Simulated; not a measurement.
# Sn2CO2: the cost of one run

Computed with an electronic-structure code (DFT PBE+D3(BJ), scalar-relativistic, plane waves, PAW, unless a step's input says otherwise).

7 further runs of the same task are left out: 7 set aside as unsound or not needed.

### 1 The system as given

It takes space group Pmm2 (No. 25, orthorhombic). Conventional cell: a = 3.820 Å, b = 3.820 Å, c = 17.863 Å, α = 90.00°, β = 90.00°, γ = 90.00°. Sn (site symmetry mm2) is surrounded by 4 O at 2.25 Å. O (site symmetry mm2) has 1 C at 2.17 Å and 4 Sn at 2.25 Å as nearest neighbours. O (site symmetry mm2) has 4 Sn at 2.25 Å as nearest neighbours. Sn (site symmetry mm2) is surrounded by 2 C at 2.15 Å and 4 O at 2.25 Å. Around C (site symmetry mm2) lie 2 Sn at 2.15 Å and 1 O at 2.17 Å.

Structure file:

```cif
data_structure
_symmetry_space_group_name_H-M 'P 1'
_symmetry_Int_Tables_number 1
_cell_length_a 3.8202
_cell_length_b 3.8202
_cell_length_c 17.8630
_cell_angle_alpha 90.000
_cell_angle_beta 90.000
_cell_angle_gamma 90.000
_cell_volume 260.69
loop_
_atom_site_label
_atom_site_type_symbol
_atom_site_fract_x
_atom_site_fract_y
_atom_site_fract_z
_atom_site_occupancy
Sn1 Sn 0.50000 0.00000 0.22393 1
O1 O 0.00000 0.00000 0.29007 1
O2 O 0.50000 0.50000 0.29007 1
Sn2 Sn 0.00000 0.50000 0.35621 1
C1 C 0.00000 0.00000 0.41148 1
```

This is the geometry of the first run shown, built on a cell relaxed beforehand with the same method.

### 2 What is varied

Atoms count from 1 in the order of the input.

C is moved over the surface cell; relaxed at each place: the height of the adsorbate's atoms; substrate rigid; the origin of the map has the adsorbate above Sn4.

- position of C5 along the first surface vector, from above Sn4: 8 values from 0.000 to 0.875, periodic
- position of C5 along the second surface vector, from above Sn4: 8 values from 0.000 to 0.875, periodic

Relaxed at each point: the height of the adsorbate's atoms; substrate rigid. Points are written as (first, second).

The two vectors of the plane (Å): (3.820, 0.000, 0.000); (0.000, 3.820, 0.000).

### 3 Point (0/8, 4/8) of the map's two axes

Input file input.yaml:

```yaml
crystal:
  lattice:
    - [3.8201708766, 0.0, 0.0]
    - [0.0, 3.8201708766, 0.0]
    - [0.0, 0.0, 17.8630360333]
  atoms:
    - { symbol: Sn, position: [0.5, 0.0, 0.2239261004] }
    - { symbol: O, position: [0.0, 0.0, 0.2900692809] }
    - { symbol: O, position: [0.5, 0.5, 0.2900692809] }
    - { symbol: Sn, position: [0.0, 0.5, 0.3562124614] }
    - { symbol: C, position: [0.0, 1.0, 0.4114780016], spin: 2.0 }
basis:
  ecutwfc: 420
kpoints:
  mp_grid: { grid: [7, 7, 1] }
hamiltonian:
  xc: pbe
  pseudopotentials: { kind: paw, paw: { folder: soft_1 } }
  dispersion: d3bj
scf:
  occupations: { method: gaussian, width: 0.05 }
output:
  forces: true
  eigenvalues: true
  populations: true
magnetization:
  spin_polarized: true
relax:
  adjacent_minimum: "off"
  f_tol: 0.025
  max_steps: 16
  constraints: [{ sites: [0, 1, 2, 3] }, { sites: [4], fix: xy }]
efield:
  axis: 3
  dipole_correction: true
  ramp_width: 0.04
```

The run is started by

```console
dft run input.yaml --threads 1 --pin off --max-ram 3072MiB --backend cpu --events-out ev --progress --plain --runs-dir out
```

**Question.** How long does this run take on 1 thread of Arm Neoverse V1, shared host, and how much memory does it need?

About 1.9 min, with a peak of 0.52 GiB.
